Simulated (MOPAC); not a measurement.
# C8H10 (ethylbenzene) at PM6-D3

Aim: the vertical ionisation energy of C8H10 (ethylbenzene) at PM6-D3, from 2 runs. 

The calculation is run with MOPAC 23.2.5.

2 further runs of the same task are left out: 2 set aside as unsound or not needed.

### 1 Starting point

C8H10 has 18 atoms, charge 0, and is taken as a singlet. SMILES: `CCc1ccccc1`. The shape was relaxed beforehand at PM6-D3. This is one conformer, not always the lowest.

Some bond lengths: C1–C2 1.529 Å, C2–C3 1.506 Å, C3–C4 1.403 Å, C4–C5 1.397 Å, C5–C6 1.399 Å, C6–C7 1.399 Å, C3–C8 1.403 Å, C7–C8 1.397 Å, C1–H9 1.097 Å, C1–H10 1.095 Å, C1–H11 1.097 Å, C2–H12 1.109 Å, C2–H13 1.109 Å, C4–H14 1.088 Å, C5–H15 1.089 Å, C6–H16 1.087 Å. Some angles: C1–C2–C3 110.6°, C2–C3–C4 120.2°, C2–C3–C8 120.2°, C4–C3–C8 119.6°, C3–C4–C5 120.1°, C4–C5–C6 120.2°, C5–C6–C7 119.8°, C6–C7–C8 120.2°, C3–C8–C7 120.1°, C1–C2–H12 109.9°.

### 2 The harmonic vibrations at PM6-D3

input.mop reads:

```
PM6-D3 FORCE THERMO(298,398,100) AUX(PRECISION=6) T=10M THREADS=1
frequencies of C8H10
CCc1ccccc1
C      2.464299 +1     0.169246 +1    -0.486586 +1
C      1.446595 +1    -0.955102 +1    -0.294797 +1
C      0.078120 +1    -0.390262 +1    -0.020883 +1
C     -0.798682 +1    -0.116495 +1    -1.081734 +1
C     -2.064229 +1     0.417119 +1    -0.825069 +1
C     -2.463341 +1     0.682853 +1     0.488696 +1
C     -1.589653 +1     0.414563 +1     1.547323 +1
C     -0.322965 +1    -0.118832 +1     1.296247 +1
H      2.525091 +1     0.806574 +1     0.404211 +1
H      3.465340 +1    -0.228775 +1    -0.683120 +1
H      2.188559 +1     0.815677 +1    -1.328885 +1
H      1.426813 +1    -1.604218 +1    -1.194057 +1
H      1.766781 +1    -1.617130 +1     0.535679 +1
H     -0.491591 +1    -0.317149 +1    -2.105697 +1
H     -2.741151 +1     0.627065 +1    -1.651286 +1
H     -3.448852 +1     1.097312 +1     0.686316 +1
H     -1.896705 +1     0.622318 +1     2.570801 +1
H      0.354513 +1    -0.321215 +1     2.122773 +1
```

Launch:

```console
$ mopac input.mop
```

input.out (excerpt; [...] marks lines left out):

```text
MOPAC v23.2.5
PM6-D3 CALCULATION RESULTS
[...]
           Empirical Formula: C8 H10  =    18 atoms
      MOLECULAR POINT GROUP   :   Cs
[...]
 DIPOLE           X         Y         Z       TOTAL
 POINT-CHG.    -0.279    -0.479    -0.001     0.555
 HYBRID        -0.056    -0.009     0.000     0.057
 SUM           -0.335    -0.488    -0.001     0.592
          GRADIENT NORM =   0.04367
[...]
          ZERO POINT ENERGY      90.971 KCAL/MOL
[...]
 FREQUENCY            25.23         C  1 -- C  2         +20.4% (999.0%)      0.0%
[...]
 FREQUENCY           119.23         C  1 -- H 10         +28.7% (459.9%)      0.0%
[...]
 FREQUENCY          2758.02         C  6 -- H 16         +48.3% ( 70.2%)    100.0%
[...]
 FREQUENCY          2759.80         C  4 -- H 14         +35.6% ( 60.3%)    100.0%
[...]
 FREQUENCY          2769.62         C  6 -- H 16         +29.3% ( 54.6%)    100.0%
[...]
 FREQUENCY          2783.98         C  1 -- H 10         +34.8% ( 56.8%)     95.9%
[...]
   TEMP. (K)   PARTITION FUNCTION   H.O.F.    ENTHALPY  HEAT CAPACITY ENTROPY
                                   KCAL/MOL   CAL/MOLE    CAL/K/MOL  CAL/K/MOL
 298.00  VIB.     0.1392D+03                  3086.3122    22.8120    20.1649
         ROT.     0.3045D+06                   888.2803     2.9808    28.0722
         INT.     0.4238D+08                  3974.5925    25.7928    48.2371
         TRA.     0.1058D+28                  1480.4672     4.9680    39.8942
         TOT.                        6.523    5455.0597    30.7608    88.1312
 298.00  VIB.     0.1392D+03                  3086.3122    22.8120    20.1649
         ROT.     0.3045D+06                   888.2803     2.9808    28.0722
[...]
           FORCE CONSTANT IN CARTESIAN COORDINATES (Millidynes/A)
    ATOM   CHEMICAL       X               Y               Z
   NUMBER   SYMBOL  FORCE CONSTANT  FORCE CONSTANT  FORCE CONSTANT
      1       C        7.095345        6.398342        6.257581
      2       C        7.134019        7.482366        6.596992
      3       C        3.638660        9.631965       10.323361
      4       C        3.146785        9.232744        9.560902
      5       C        3.159731        9.164144        9.708128
      6       C        3.074954        8.694975       10.178191
      7       C        3.163358        9.158607        9.710038
      8       C        3.145245        9.237024        9.558161
      9       H        1.224469        1.322655        2.820400
     10       H        1.214238        3.638293        0.528796
[...]
 * JOB ENDED NORMALLY *
[...]
```

Run time: 0.34 s. Hardware: 1 thread of Arm Neoverse V2, shared host.

### 3 The doublet cation: a single-point energy at PM6-D3

c8h10.mop reads:

```
PM6-D3 CHARGE=1 1SCF UHF DISP THREADS=1 AUX(PRECISION=6)
job C8H10

C 2.464299 1 0.169246 1 -0.486586 1
C 1.446595 1 -0.955102 1 -0.294797 1
C 0.078120 1 -0.390262 1 -0.020883 1
C -0.798682 1 -0.116495 1 -1.081734 1
C -2.064229 1 0.417119 1 -0.825069 1
C -2.463341 1 0.682853 1 0.488696 1
C -1.589653 1 0.414563 1 1.547323 1
C -0.322965 1 -0.118832 1 1.296247 1
H 2.525091 1 0.806574 1 0.404211 1
H 3.465340 1 -0.228775 1 -0.683120 1
H 2.188559 1 0.815677 1 -1.328885 1
H 1.426813 1 -1.604218 1 -1.194057 1
H 1.766781 1 -1.617130 1 0.535679 1
H -0.491591 1 -0.317149 1 -2.105697 1
H -2.741151 1 0.627065 1 -1.651286 1
H -3.448852 1 1.097312 1 0.686316 1
H -1.896705 1 0.622318 1 2.570801 1
H 0.354513 1 -0.321215 1 2.122773 1
```

Launch:

```console
$ mopac c8h10.mop
```

c8h10.out (excerpt; [...] marks lines left out):

```text
MOPAC v23.2.5
PM6-D3 CALCULATION RESULTS
[...]
           Empirical Formula: C8 H10  =    18 atoms
      MOLECULAR POINT GROUP   :   Cs
[...]
     SCF FIELD WAS ACHIEVED
[...]
                              SUM =        210.17210 KCAL/MOL = FINAL HEAT OF FORMATION
          TOTAL ENERGY            =      -1106.68792 EV
          ELECTRONIC ENERGY       =      -5421.68397 EV
          CORE-CORE REPULSION     =       4314.99605 EV
          COSMO AREA              =        156.55 SQUARE ANGSTROMS
          COSMO VOLUME            =        152.12 CUBIC ANGSTROMS
          IONIZATION POTENTIAL    =         15.385772 EV
          ALPHA SOMO LUMO (EV)    =        -15.386 -5.870
          BETA  SOMO LUMO (EV)    =        -15.499 -8.391
          NO. OF ALPHA ELECTRONS  =         21
          NO. OF BETA  ELECTRONS  =         20
          MOLECULAR WEIGHT        =        106.1670         POINT GROUP:  Cs
[...]
              NET ATOMIC CHARGES AND DIPOLE CONTRIBUTIONS
  ATOM NO.   TYPE          CHARGE      No. of ELECS.   s-Pop       p-Pop
    1          C          -0.423336        4.4233     1.08156     3.34177
    2          C          -0.334758        4.3348     1.09475     3.24001
    3          C           0.326285        3.6737     1.13646     2.53725
    4          C          -0.194299        4.1943     1.12859     3.06571
    5          C          -0.077594        4.0776     1.12391     2.95369
    6          C           0.048496        3.9515     1.13788     2.81362
    7          C          -0.108546        4.1085     1.12164     2.98690
    8          C          -0.161965        4.1620     1.13117     3.03079
    9          H           0.165627        0.8344     0.83437
   10          H           0.190549        0.8095     0.80945
   11          H           0.166355        0.8336     0.83365
   12          H           0.192889        0.8071     0.80711
[...]
 DIPOLE           X         Y         Z       TOTAL
 POINT-CHG.    -1.542     0.213     0.310     1.587
 HYBRID        -0.183    -0.033     0.038     0.189
 SUM           -1.724     0.180     0.348     1.768
[...]
                    (S**2)  =    0.810377
[...]
 * JOB ENDED NORMALLY *
[...]
```

Run time: 0.18 s. Hardware: 1 thread of Arm Neoverse V2, shared host.

### 4 Outcome

At PM6-D3:

```
                                          quantity           value
                  run 2, PM6-D3: heat of formation    6.5 kcal/mol
         run 2, PM6-D3: lowest harmonic wavenumber         25 cm⁻¹
        run 2, PM6-D3: highest harmonic wavenumber       2784 cm⁻¹
                  run 2, PM6-D3: zero-point energy    380.6 kJ/mol
                      doublet cation: total energy    -40.67003 Eh
        doublet cation: HOMO energy (over α and β)       -15.39 eV
        doublet cation: LUMO energy (over α and β)        -8.39 eV
                 doublet cation: dispersion energy   -15.23 kJ/mol
                 doublet cation: heat of formation  210.2 kcal/mol
                              doublet cation: ⟨S²⟩           0.810
vertical ionisation energy (to the doublet cation)        8.831 eV
```

What this shows: Removing an electron at fixed nuclei costs 8.83 eV (852 kJ/mol). All 48 modes (run 2, PM6-D3) are real, though the softest (25 cm⁻¹) is within numerical noise.
